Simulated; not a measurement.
**LiBH4: from a guess to a relaxed structure**

Aim: relax a trial structure of LiBH4 and see where it ends, then test the end with a random kick.

Method: DFT PBE, scalar-relativistic, plane waves, PAW.

## (1) The starting structure

The structure is tetragonal, space group I-4 (No. 82). The conventional cell has a = 4.177 Å, b = 4.177 Å, c = 5.907 Å, α = 90.00°, β = 90.00°, γ = 90.00°. Li (site symmetry -4) has 4 H at 1.19 Å as nearest neighbours. B (site symmetry -4) is surrounded by 4 H at 1.41 Å. Around H (site symmetry 1) lie 1 Li at 1.19 Å.

Coordinates:

```xyz
6
Lattice="-2.0883 2.0883 2.9533 2.0883 -2.0883 2.9533 2.0883 2.0883 -2.9533" Properties=species:S:1:pos:R:3 pbc="T T T"
Li    0.0000    0.0000    0.0000
B     2.0883    0.0000    1.4766
H     0.8525   -0.1308    0.8127
H     2.2191   -1.2357    2.1405
H     1.9575    1.2357    2.1405
H     3.3240    0.1308    0.8127
```

Recipe of the guess: 4-connected net, bridging atoms on its edges, bridges bent (I-4, No. 82). The dimensions are guesses.

## (2) The guess as it stands, on a coarse mesh

The input, input.yaml:

```yaml
crystal:
  lattice:
    - [-2.0882774, 2.0882774, 2.95327022]
    - [2.0882774, -2.0882774, 2.95327022]
    - [2.0882774, 2.0882774, -2.95327022]
  atoms:
    - { symbol: Li, position: [0.0, 0.0, 0.0] }
    - { symbol: B, position: [0.25, 0.75, 0.5] }
    - { symbol: H, position: [0.10628501, 0.34172397, 0.1728066] }
    - { symbol: H, position: [0.06652159, 0.89371499, 0.23543896] }
    - { symbol: H, position: [0.65827603, 0.83108263, 0.76456104] }
    - { symbol: H, position: [0.16891737, 0.93347841, 0.8271934] }
basis:
  ecutwfc: 420
kpoints:
  mp_grid: { grid: [6, 6, 6] }
hamiltonian:
  xc: pbe
scf:
  occupations: { method: gaussian, width: 0.1 }
  lower_state_search: "off"
output:
  forces: true
  stress: true
  eigenvalues: true
```

Run with:

```sh
> dft run input.yaml --threads 1 --pin off --max-ram 2560MiB --backend cpu --events-out ev --progress --plain --runs-dir out
```

What it wrote (excerpt; [...] marks lines left out):

```text
Warning: RAYON_NUM_THREADS=1 ignored (pool sized by the plan → 1); use --threads N
[...]
Pseudopotentials: kind: paw
Pseudopotential: Li, paw, valence charge 3, recommended cutoff 420 eV (normal), Li.paw
Pseudopotential: B, paw, valence charge 3, recommended cutoff 420 eV (normal), B.paw
Pseudopotential: H, paw, valence charge 1, recommended cutoff 420 eV (normal), H.paw
Functional definition: PBE
[...]
Crystal: 6 atoms, lattice volume = 51.516 Å³
Basis set: ecut = 420 eV, 965 PW (Γ), exchange–correlation on 60×60×60 points (8 copies of the dense FFT grid, shifted against one another)
Bands: 11, of which v1, the nominal top of the filled ones, is band 5 counted from 1 (4 counted from 0)
Symmetry: 4 space group operations
[...]
E sigma→0 (E₀):  -420.374261 eV
Fermi energy:    0.242019 eV
[...]
--- Forces (eV/Å), atoms counted from 1 ---
  atom   1  Li    -0.00000000     0.00000000     0.00000000
  atom   2  B     -0.00000000     0.00000000     0.00000000
  atom   3  H      6.04708184    -0.27659178     4.14269864
  atom   4  H      0.27659178     6.04708184    -4.14269864
  atom   5  H     -0.27659178    -6.04708184    -4.14269864
  atom   6  H     -6.04708184     0.27659178     4.14269864
[...]
--- Stress (GPa, compression-positive) ---
       -1.336014      -0.000116       0.000000
        0.000116      -1.336014       0.000000
        0.000000       0.000000      25.643429
  P = ⅓ Tr σ = 7.6571 GPa (76.571 kbar)
--- Band table (eV; the first three rows and the last of 36) ---
  k-point 0: bands = ["-45.7051", "-8.9525", "-3.0346", "-2.9329", "-2.9329", "3.9423", "5.1491", "5.3631", "5.3631", "9.2793"]
[...]
```

Run time: 2 s. Hardware: 1 thread of Arm Neoverse V1, shared host; peak memory 0.3 GiB.

Read-out: pressure 7.7 GPa, largest force 7.34 eV/Å, gap on this mesh 5.69 eV. A cheap, loose relaxation comes first.

## (3) Coarse relaxation

Changes to input.yaml since step 2:

```diff
@@ -25 +25,6 @@
   eigenvalues: true
+relax:
+  adjacent_minimum: "off"
+  f_tol: 0.04
+  max_steps: 70
+  cell: { stress_tol: 0.4 }
```

Run with:

```sh
> dft run input.yaml --threads 1 --pin off --max-ram 2560MiB --backend cpu --events-out ev --progress --plain --runs-dir out
```

What it wrote:

```text
Warning: RAYON_NUM_THREADS=1 ignored (pool sized by the plan → 1); use --threads N
Engine: dft, aarch64-unknown-linux-gnu
[... 5 set-up lines as earlier in the session ...]
  parameter kappa = 0.804
  parameter beta = 0.06672455060314922
  exchange = pbe_x(kappa = kappa, mu = beta*pi^2/3)
  correlation = pbe_c(beta = beta)
Crystal: 6 atoms, lattice volume = 51.516 Å³
Basis set: ecut = 420 eV, 965 PW (Γ), exchange–correlation on 60×60×60 points (8 copies of the dense FFT grid, shifted against one another)
Bands: 11, of which v1, the nominal top of the filled ones, is band 5 counted from 1 (4 counted from 0)
[... 1 set-up line as earlier in the session ...]
Space group: I-4 (ITA 82), of the structure as read, at distance tolerance 3.7e-5 Å
k-points: 36 of 216 (time reversal used)
Non-local potential: Li, projectors of the file, l = 0: 3, l = 1: 2, l = 2: 1
Non-local potential: B, projectors of the file, l = 0: 2, l = 1: 2, l = 2: 1
Non-local potential: H, projectors of the file, l = 0: 2, l = 1: 1
PAW form: soft (Blöchl's): semilocal exchange-correlation on the pseudo side does not see the compensation charge
PAW one-centre angular grid: Li, 110 points (default); XC on 64 Gauss nodes
PAW one-centre angular grid: B, 110 points (default); XC on 64 Gauss nodes
PAW one-centre angular grid: H, 110 points (default); XC on 64 Gauss nodes
Initial density: superposition of atomic densities (neutral atoms: chi_scale 0, normalization atom), corrected by the library's trained network
Initial wavefunctions: pseudopotential atomic-orbital guess
Functional: x = pbe(κ = 0.804, μ = 0.2195149727645171), c = pbe(β = 0.06672455060314922)
SCF iter   1: F=—  HF=-420.373331 eV  |F-HF|=—  |Δ(HF+E_count)|=         —  Δρ=7.33e-3  dr2=2.81e-2  ethr=1.77e-3  ⟨swp⟩=6.1  Hψ=2490  notcnv=0
preconditioner: auto → none  [insulator: Δε(μ)=5.675 eV  Ē_g=12.060 eV  σ=0.100 eV  W_gap=1.00  n_scr=8 (ndim 8)  ℏωp=14.6 eV  f_vac=0.088  D(μ)=0.00/eV (n_scr^D=0)  ε∞_Penn≈2.5]
SCF iter   2: F=—  HF=-420.372712 eV  |F-HF|=—  |Δ(HF+E_count)|=   6.19e-4  Δρ=3.36e-3  dr2=4.27e-3  ethr=2.81e-4  ⟨swp⟩=2.0  Hψ=818  notcnv=0  defer=46
SCF iter   3: F=—  HF=-420.373863 eV  |F-HF|=—  |Δ(HF+E_count)|=   1.15e-3  Δρ=1.27e-3  dr2=7.61e-4  ethr=4.27e-5  ⟨swp⟩=2.4  Hψ=483  notcnv=0  defer=46
SCF iter   4: F=—  HF=-420.374260 eV  |F-HF|=—  |Δ(HF+E_count)|=   3.97e-4  Δρ=1.51e-4  dr2=9.90e-6  ethr=7.61e-6  ⟨swp⟩=2.9  Hψ=495  notcnv=0  defer=46
SCF iter   5: F=—  HF=-420.374261 eV  |F-HF|=—  |Δ(HF+E_count)|=   1.76e-6  Δρ=1.48e-5  dr2=1.46e-7  ethr=9.90e-8  ⟨swp⟩=2.0  Hψ=486  notcnv=0  defer=46
SCF iter   6: F=-420.374261 eV  HF=-420.374261 eV  |F-HF|=1.02e-10  |Δ(HF+E_count)|=   4.37e-8  Δρ=1.29e-6  dr2=1.50e-9  ethr=1.00e-9  ⟨swp⟩=8.0  Hψ=1966  notcnv=0
SCF 1 converged in 6 iterations: F = -420.374261 eV  dr2 = 1.50e-9
relax step   1: F+E_penalty+E_count = -420.37426149 eV  Δ(F+E_penalty+E_count) = +0.000e0 eV  max|allowed force component| = 6.047e0 eV/Å  Δτ_max = 0.0000 Å  P = +7.657 GPa  Ω = 51.516 Å³  (6 SCF iters, dr2 threshold 1.00e-7 eV, accepted)
Crystal: 6 atoms, lattice volume = 50.332 Å³
Basis set: ecut = 420 eV, 959 PW (Γ), exchange–correlation on 60×60×60 points (8 copies of the dense FFT grid, shifted against one another)
Initial density: handed on by an earlier stage of this run
Initial wavefunctions: those handed on with the density
SCF iter   1: F=—  HF=-424.140150 eV  |F-HF|=—  |Δ(HF+E_count)|=         —  Δρ=4.50e-2  dr2=1.38e0  ethr=3.10e-3  ⟨swp⟩=4.2  Hψ=2419  notcnv=0
preconditioner: auto → none  [insulator: Δε(μ)=7.901 eV  Ē_g=13.512 eV  σ=0.100 eV  W_gap=1.00  n_scr=10 (ndim 8)  ℏωp=14.8 eV  f_vac=0.069  D(μ)=0.00/eV (n_scr^D=0)  ε∞_Penn≈2.2]
SCF iter   2: F=—  HF=-423.719204 eV  |F-HF|=—  |Δ(HF+E_count)|=   4.21e-1  Δρ=1.32e-2  dr2=6.23e-2  ethr=3.10e-3  ⟨swp⟩=3.4  Hψ=1040  notcnv=0  defer=59
SCF iter   3: F=—  HF=-423.704992 eV  |F-HF|=—  |Δ(HF+E_count)|=   1.42e-2  Δρ=6.21e-3  dr2=6.40e-3  ethr=6.23e-4  ⟨swp⟩=2.6  Hψ=612  notcnv=0  defer=59
SCF iter   4: F=—  HF=-423.705417 eV  |F-HF|=—  |Δ(HF+E_count)|=   4.25e-4  Δρ=5.59e-4  dr2=5.24e-5  ethr=6.40e-5  ⟨swp⟩=2.0  Hψ=477  notcnv=0  defer=59
SCF iter   5: F=—  HF=-423.705478 eV  |F-HF|=—  |Δ(HF+E_count)|=   6.06e-5  Δρ=6.07e-5  dr2=1.32e-6  ethr=5.24e-7  ⟨swp⟩=3.0  Hψ=575  notcnv=0  defer=59
SCF iter   6: F=-423.705478 eV  HF=-423.705478 eV  |F-HF|=1.50e-8  |Δ(HF+E_count)|=   3.55e-8  Δρ=7.91e-6  dr2=3.04e-8  ethr=6.00e-9  ⟨swp⟩=9.1  Hψ=2292  notcnv=0
SCF 2 converged in 6 iterations: F = -423.705478 eV  dr2 = 3.04e-8
relax step   2: F+E_penalty+E_count = -423.70547782 eV  Δ(F+E_penalty+E_count) = -3.331e0 eV  max|allowed force component| = 2.742e0 eV/Å  Δτ_max = 0.1540 Å  P = +11.051 GPa  Ω = 50.332 Å³  energy of the carried Pulay correction = +1.699e-3 eV  (6 SCF iters, dr2 threshold 6.00e-7 eV, accepted)
Crystal: 6 atoms, lattice volume = 57.612 Å³
Basis set: ecut = 420 eV, 1119 PW (Γ), exchange–correlation on 60×60×60 points (8 copies of the dense FFT grid, shifted against one another)
SCF iter   1: F=—  HF=-425.205121 eV  |F-HF|=—  |Δ(HF+E_count)|=         —  Δρ=3.53e-2  dr2=7.47e-1  ethr=3.10e-3  ⟨swp⟩=4.4  Hψ=2443  notcnv=0
preconditioner: auto → none  [insulator: Δε(μ)=8.040 eV  Ē_g=13.208 eV  σ=0.100 eV  W_gap=1.00  n_scr=10 (ndim 8)  ℏωp=13.8 eV  f_vac=0.235  D(μ)=0.00/eV (n_scr^D=0)  ε∞_Penn≈2.1]
SCF iter   2: F=—  HF=-425.001416 eV  |F-HF|=—  |Δ(HF+E_count)|=   2.04e-1  Δρ=9.12e-3  dr2=3.96e-2  ethr=3.10e-3  ⟨swp⟩=3.4  Hψ=1007  notcnv=0  defer=52
SCF iter   3: F=—  HF=-424.992951 eV  |F-HF|=—  |Δ(HF+E_count)|=   8.46e-3  Δρ=5.09e-3  dr2=6.68e-3  ethr=3.96e-4  ⟨swp⟩=3.0  Hψ=645  notcnv=0  defer=52
SCF iter   4: F=—  HF=-424.993255 eV  |F-HF|=—  |Δ(HF+E_count)|=   3.04e-4  Δρ=1.53e-3  dr2=6.61e-4  ethr=6.68e-5  ⟨swp⟩=1.0  Hψ=344  notcnv=0  defer=52
SCF iter   5: F=—  HF=-424.993393 eV  |F-HF|=—  |Δ(HF+E_count)|=   1.39e-4  Δρ=2.32e-4  dr2=1.52e-5  ethr=6.61e-6  ⟨swp⟩=2.0  Hψ=483  notcnv=0  defer=52
SCF iter   6: F=—  HF=-424.993386 eV  |F-HF|=—  |Δ(HF+E_count)|=   7.53e-6  Δρ=1.72e-5  dr2=1.16e-7  ethr=6.00e-9  ⟨swp⟩=7.9  Hψ=2538  notcnv=0
SCF iter   7: F=-424.993386 eV  HF=-424.993386 eV  |F-HF|=3.64e-10  |Δ(HF+E_count)|=   4.81e-8  Δρ=1.88e-6  dr2=1.91e-9  ethr=1.16e-9  ⟨swp⟩=2.3  Hψ=1325  notcnv=0
SCF 3 converged in 7 iterations: F = -424.993386 eV  dr2 = 1.91e-9
relax step   3: F+E_penalty+E_count = -424.99338583 eV  Δ(F+E_penalty+E_count) = -1.288e0 eV  max|allowed force component| = 2.167e-1 eV/Å  Δτ_max = 0.1357 Å  P = +9.884 GPa  Ω = 57.612 Å³  energy of the carried Pulay correction = -8.166e-3 eV  (7 SCF iters, dr2 threshold 6.00e-7 eV, accepted)
[... from here on, the SCF cycles and remarks between the steps are left out ...]
relax step   4: F+E_penalty+E_count = -425.35931953 eV  Δ(F+E_penalty+E_count) = -3.659e-1 eV  max|allowed force component| = 2.992e-1 eV/Å  Δτ_max = 0.0422 Å  P = +3.296 GPa  Ω = 66.101 Å³  energy of the carried Pulay correction = -1.814e-2 eV  (6 SCF iters, dr2 threshold 6.00e-7 eV, accepted)
relax step   5: F+E_penalty+E_count = -425.52089807 eV  Δ(F+E_penalty+E_count) = -1.616e-1 eV  max|allowed force component| = 1.245e-1 eV/Å  Δτ_max = 0.0950 Å  P = +0.218 GPa  Ω = 74.035 Å³  energy of the carried Pulay correction = -2.626e-2 eV  (6 SCF iters, dr2 threshold 6.00e-7 eV, accepted)
relax step   6: F+E_penalty+E_count = -425.63480882 eV  Δ(F+E_penalty+E_count) = -1.139e-1 eV  max|allowed force component| = 1.905e-1 eV/Å  Δτ_max = 0.1635 Å  P = -1.073 GPa  Ω = 73.011 Å³  energy of the carried Pulay correction = -2.527e-2 eV  (6 SCF iters, dr2 threshold 6.00e-7 eV, accepted)
relax step   7: F+E_penalty+E_count = -425.73617454 eV  Δ(F+E_penalty+E_count) = -1.014e-1 eV  max|allowed force component| = 4.829e-1 eV/Å  Δτ_max = 0.1953 Å  P = -3.385 GPa  Ω = 68.970 Å³  energy of the carried Pulay correction = -2.120e-2 eV  (6 SCF iters, dr2 threshold 6.00e-7 eV, accepted)
relax step   8: F+E_penalty+E_count = -425.84407360 eV  Δ(F+E_penalty+E_count) = -1.079e-1 eV  max|allowed force component| = 2.504e-1 eV/Å  Δτ_max = 0.0883 Å  P = -2.164 GPa  Ω = 63.729 Å³  energy of the carried Pulay correction = -1.550e-2 eV  (6 SCF iters, dr2 threshold 6.00e-7 eV, accepted)
relax step   9: F+E_penalty+E_count = -425.92059396 eV  Δ(F+E_penalty+E_count) = -7.652e-2 eV  max|allowed force component| = 1.018e-1 eV/Å  Δτ_max = 0.0884 Å  P = -0.715 GPa  Ω = 58.088 Å³  energy of the carried Pulay correction = -8.765e-3 eV  (6 SCF iters, dr2 threshold 6.00e-7 eV, accepted)
relax step  10: F+E_penalty+E_count = -425.94818298 eV  Δ(F+E_penalty+E_count) = -2.759e-2 eV  max|allowed force component| = 2.444e-1 eV/Å  Δτ_max = 0.1215 Å  P = -1.519 GPa  Ω = 53.048 Å³  energy of the carried Pulay correction = -2.142e-3 eV  (5 SCF iters, dr2 threshold 6.00e-7 eV, accepted)
relax step  11: F+E_penalty+E_count = -425.96819561 eV  Δ(F+E_penalty+E_count) = -2.001e-2 eV  max|allowed force component| = 4.029e-2 eV/Å  Δτ_max = 0.0393 Å  P = -0.024 GPa  Ω = 52.081 Å³  energy of the carried Pulay correction = -7.978e-4 eV  (5 SCF iters, dr2 threshold 6.00e-7 eV, accepted)
relax step  12: F+E_penalty+E_count = -425.96883582 eV  Δ(F+E_penalty+E_count) = -6.402e-4 eV  max|allowed force component| = 2.888e-2 eV/Å  Δτ_max = 0.0105 Å  P = -0.028 GPa  Ω = 52.214 Å³  energy of the carried Pulay correction = -9.846e-4 eV  (5 SCF iters, dr2 threshold 1.01e-7 eV, accepted)
relax step  13: F+E_penalty+E_count = -425.96944859 eV  Δ(F+E_penalty+E_count) = -6.128e-4 eV  max|allowed force component| = 3.203e-3 eV/Å  Δτ_max = 0.0202 Å  P = +0.028 GPa  Ω = 52.237 Å³  energy of the carried Pulay correction = -1.017e-3 eV  (6 SCF iters, accepted)
Initial wavefunctions: pseudopotential atomic-orbital guess (no wavefunctions were taken with the density)
iter 1 solved again at ethr=5.15e-8 eV; its pass at ethr=3.10e-3 eV (dr2=5.15e-6 eV) is discarded
SCF iter   1: F=—  HF=-425.969634 eV  |F-HF|=—  |Δ(HF+E_count)|=         —  Δρ=2.61e-4  dr2=1.43e-6  ethr=5.15e-8  ⟨swp⟩=3.0  Hψ=3350  notcnv=0
preconditioner: auto → none  [insulator: Δε(μ)=6.045 eV  Ē_g=12.548 eV  σ=0.100 eV  W_gap=1.00  n_scr=8 (ndim 8)  ℏωp=14.5 eV  f_vac=0.024  D(μ)=0.00/eV (n_scr^D=0)  ε∞_Penn≈2.3]
SCF iter   2: F=—  HF=-425.970507 eV  |F-HF|=—  |Δ(HF+E_count)|=   8.73e-4  Δρ=1.31e-4  dr2=3.67e-7  ethr=1.43e-8  ⟨swp⟩=2.0  Hψ=537  notcnv=0
SCF iter   3: F=—  HF=-425.970804 eV  |F-HF|=—  |Δ(HF+E_count)|=   2.97e-4  Δρ=1.70e-5  dr2=6.47e-8  ethr=3.67e-9  ⟨swp⟩=2.0  Hψ=540  notcnv=0
SCF iter   4: F=-425.970808 eV  HF=-425.970808 eV  |F-HF|=1.74e-8  |Δ(HF+E_count)|=   3.54e-6  Δρ=1.78e-6  dr2=6.00e-10  ethr=3.84e-11  ⟨swp⟩=3.0  Hψ=1403  notcnv=0
SCF 14 converged in 4 iterations: F = -425.970808 eV  dr2 = 6.00e-10
relax step  14: F+E_penalty+E_count = -425.97080782 eV  Δ(F+E_penalty+E_count) = -1.359e-3 eV  max|allowed force component| = 3.212e-3 eV/Å  Δτ_max = 0.0000 Å  P = +0.013 GPa  Ω = 52.237 Å³  stress off target by 3.07e-2 GPa  SCF on the basis re-selected at this cell (its energy is not comparable with the rows above)  (4 SCF iters)
basis re-selected at this cell: Δ(F+E_penalty+E_count) = -1.359e-3 eV, ΔP = -0.015 GPa vs the last step (what re-selecting the basis moved, of the pressure what is left beyond the Pulay correction that the steps carried, after the strain that the cell walked since its last selection, with what the two solves' SCF thresholds leave and, on support functions, any second-order correction that the steps lacked; it is no measure of the basis error at this ecutwfc). This SCF's stress stands 3.07e-2 GPa from its target on what of the cell is left free (relax.cell.stress_tol is 4.00e-1 GPa) and its largest allowed force component is 3.21e-3 eV/Å (relax.f_tol is 4.00e-2 eV/Å): within both
SCF converged after 4 iterations
Free energy (F): -425.970808 eV
Harris-Foulkes:  -425.970808 eV  (|F-HF|=1.74e-8)
Internal energy: -425.970808 eV  (E = F + TS)
E sigma→0 (E₀):  -425.970808 eV
Fermi energy:    0.811651 eV
--- Per-component energies (eV) ---
  E_band       = -129.285137
  E_kinetic    = 127.237726
  E_local      = -289.789060  (includes V_loc(G=0)·N_el)
  E_nonlocal   = -15.340318
  E_hartree    = 83.044804
  E_xc         = -79.558097
  E_vxc        = -99.155085  (∫ρ·V_xc dr)
  E_paw        = -101.980705  (= ΣΔE_a)
  E_vpaw       = -18.322743  (= ΣTr[D̂ρ^β])
  E_aug_tail   = -0.005167  (compensation charges beyond the density's cutoff)
  E_ewald      = -149.579991
  E_smearing   = -0.000000  (= −TS)
  E_closure    = 0.000000  (closes the sum)
  Σ components = -425.970808   (vs F -425.970808, Δ=0.00e0)
--- Forces (eV/Å), atoms counted from 1 ---
  atom   1  Li    -0.00000000     0.00000000     0.00000000
  atom   2  B     -0.00000000     0.00000000     0.00000000
  atom   3  H      0.00226590    -0.00105988    -0.00321156
  atom   4  H      0.00105988     0.00226590     0.00321156
  atom   5  H     -0.00105988    -0.00226590     0.00321156
  atom   6  H     -0.00226590     0.00105988    -0.00321156
  max |Σ_I F_I| component: 1.90e-16 eV/Å
--- Stress (GPa, compression-positive) ---
        0.030710      -0.000014       0.000000
        0.000014       0.030710       0.000000
        0.000000       0.000000      -0.022767
  P = ⅓ Tr σ = 0.0129 GPa (0.129 kbar)
--- Band table (eV; the first three rows and the last of 36) ---
  k-point 0: bands = ["-45.7227", "-9.3277", "-2.6919", "-2.6919", "-2.2097", "5.0385", "5.7691", "5.7691", "7.3089", "8.4188", "11.9548"]
  k-point 1: bands = ["-45.7226", "-9.1133", "-3.1397", "-2.8327", "-2.4845", "5.0478", "5.5660", "6.6050", "7.2387", "8.2391", "11.2592"]
  k-point 2: bands = ["-45.7224", "-8.5930", "-3.9527", "-3.1186", "-3.0563", "4.3501", "5.0399", "7.6875", "8.6979", "9.1754", "12.5160"]
  k-point 35: bands = ["-45.7222", "-8.0273", "-4.3993", "-3.6807", "-3.6807", "4.2717", "6.1583", "9.8093", "9.8093", "10.1540", "11.7671"]
--- Relaxed structure (13 steps of the walk, 13 accepted, 1 SCFs on fresh bases) ---
  F+E_penalty+E_count = -425.97080782 eV   max|allowed force component| = 3.212e-3 eV/Å   (the final SCF, on the basis selected at the relaxed cell)
  cell:  # Å, volume = 52.2375 Å³
    - [-2.129490998022317, 2.129490998022317, 2.879854511568208]
    - [2.129490998022317, -2.129490998022317, 2.879854511568208]
    - [2.129490998022317, 2.129490998022317, -2.879854511568208]
  atoms:
    - { symbol: Li, position: [-2.596342981170367e-19, 4.391020976335444e-19, 9.626554059102576e-19] }
    - { symbol: B, position: [0.25, 0.75, 0.5] }
    - { symbol: H, position: [-0.06387833994362022, 0.4927595849590034, 0.16996738158743988] }
    - { symbol: H, position: [0.23384572153105987, 1.0638783399436202, 0.5566379249026235] }
    - { symbol: H, position: [0.5072404150409966, 0.6772077966284364, 0.4433620750973765] }
    - { symbol: H, position: [0.32279220337156356, 0.7661542784689401, 0.8300326184125604] }
```

Run time: 37 s. Hardware: 1 thread of Arm Neoverse V1, shared host; peak memory 0.32 GiB.

Step by step:

```csv
step,energy from step 1 (eV/cell),largest force component (eV/Å),pressure (GPa),volume (Å³)
1,0.0000,6.0471,7.66,51.52
2,-3.3312,2.7421,11.05,50.33
3,-4.6191,0.2167,9.88,57.61
4,-4.9851,0.2992,3.30,66.10
5,-5.1466,0.1245,0.22,74.04
6,-5.2605,0.1905,-1.07,73.01
7,-5.3619,0.4829,-3.39,68.97
8,-5.4698,0.2504,-2.16,63.73
9,-5.5463,0.1018,-0.72,58.09
10,-5.5739,0.2444,-1.52,53.05
11,-5.5939,0.0403,-0.02,52.08
12,-5.5946,0.0289,-0.03,52.21
13,-5.5952,0.0032,0.03,52.24
14,-5.5965,0.0032,0.01,52.24
```

Step 1 is the start. Step 14 repeats the geometry before it on a plane-wave basis chosen anew for that cell, so its energy need not be comparable with the rows above.

Lengths and angles in the start's conventional setting:

|  | before | after | change |
| --- | --- | --- | --- |
| a (Å) | 4.177 | 4.259 | +2.0 % |
| b (Å) | 4.177 | 4.259 | +2.0 % |
| c (Å) | 5.907 | 5.760 | -2.5 % |
| volume (Å³/atom) | 8.59 | 8.71 | +1.4 % |
| shortest distance (Å) | 1.185 | 1.224 | +3.3 % |
| space group (0.01 Å) | I-4 | I-4 | same |

The run keeps the 4 symmetry operations of the start, so it could not have lowered the symmetry.

(Part 1 of 4 ends here.)
